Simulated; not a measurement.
# Sc2Pt: a trial structure relaxed, part 3 of 3

Aim: relax a trial structure of Sc2Pt and see where it ends.

DFT PBE, scalar-relativistic, plane waves, PAW.

**6. Changing settings: eigensolver.kind davidson**

input.yaml

```yaml
crystal:
  lattice:
    - [4.6474133129, 0.0, 0.0]
    - [0.0, 4.6474133129, 0.0]
    - [0.0, 0.0, 3.1382640445]
  atoms:
    - { symbol: Sc, position: [0.5, 0.0, 0.0] }
    - { symbol: Sc, position: [0.0, 0.5, 0.0] }
    - { symbol: Pt, position: [0.5, 0.5, 0.5] }
basis:
  ecutwfc: 420
kpoints:
  mp_grid: { grid: [10, 10, 14] }
hamiltonian:
  xc: pbe
scf:
  occupations: { method: gaussian, width: 0.1 }
  eigensolver: { kind: davidson }
output:
  forces: true
  eigenvalues: true
  stress: true
```

Launch:

```
dft run input.yaml --threads 1 --pin off --max-ram 2560MiB --backend cpu --events-out ev --progress --plain --runs-dir out
```

Standard output, cut to the lines that bear on the results:

```text
Warning: RAYON_NUM_THREADS=1 ignored (pool sized by the plan → 1); use --threads N
[...]
Pseudopotentials: kind: paw
Pseudopotential: Sc, paw, valence charge 11, recommended cutoff 420 eV (normal), Sc.paw
Pseudopotential: Pt, paw, valence charge 18, recommended cutoff 420 eV (normal), Pt.paw
Functional definition: PBE
[...]
Crystal: 3 atoms, lattice volume = 67.782 Å³
[...]
Fermi energy:    11.969453 eV
[...]
--- Forces (eV/Å), atoms counted from 1 ---
  atom   1  Sc     0.00000000    -0.00000000    -0.00000000
  atom   2  Sc     0.00000000     0.00000000     0.00000000
  atom   3  Pt     0.00000000    -0.00000000    -0.00000000
[...]
--- Stress (GPa, compression-positive) ---
        0.011293       0.000000      -0.000000
        0.000000       0.011293      -0.000000
       -0.000000      -0.000000      -0.009418
  P = ⅓ Tr σ = 0.0044 GPa (0.044 kbar)
--- Band table (eV; the first three rows and the last of 168) ---
[... band rows left out ...]
[...]
```

Run time: 23 s. Hardware: 1 thread of Arm Neoverse V1, shared host; peak memory 0.43 GiB.

```tsv
run	ending	energy change	pressure (GPa)	gap (eV)	force (eV/Å)	cycles	time
step 5	converged	0	0.0	0.00	0.00	-	1.7 min
variant	converged	0.0 meV/atom	0.0	0.00	0.00	8	23 s
```

The changed solver doesn't alter the result here (within 0.5 meV/atom).

**7. Results**

This closing draws on all 3 parts. Changes of volume or cell count from the first structure of part 1.

```
                              quantity                                                                      value
symmetry at the end (tolerance 0.05 Å)                                               space group P4/mmm (No. 123)
                     conventional cell  a = 4.647 Å, b = 4.647 Å, c = 3.138 Å, α = 90.00°, β = 90.00°, γ = 90.00°
                                volume                                                              22.59 Å³/atom
              energy over the elements                                                              -0.70 eV/atom
                       gap on the mesh                                                               none (metal)
```

**Reading.** The space group P4/mmm (No. 123) is kept, and the volume per atom grows by 18.8 % from the first guess. It lies below the elements, which doesn't yet make it stable: competing phases were not computed in this session. No finished test with a distortion of lower symmetry is shown, so the end may be a saddle point. The runs treat Pt without spin-orbit coupling. Other magnetic orders were not searched.
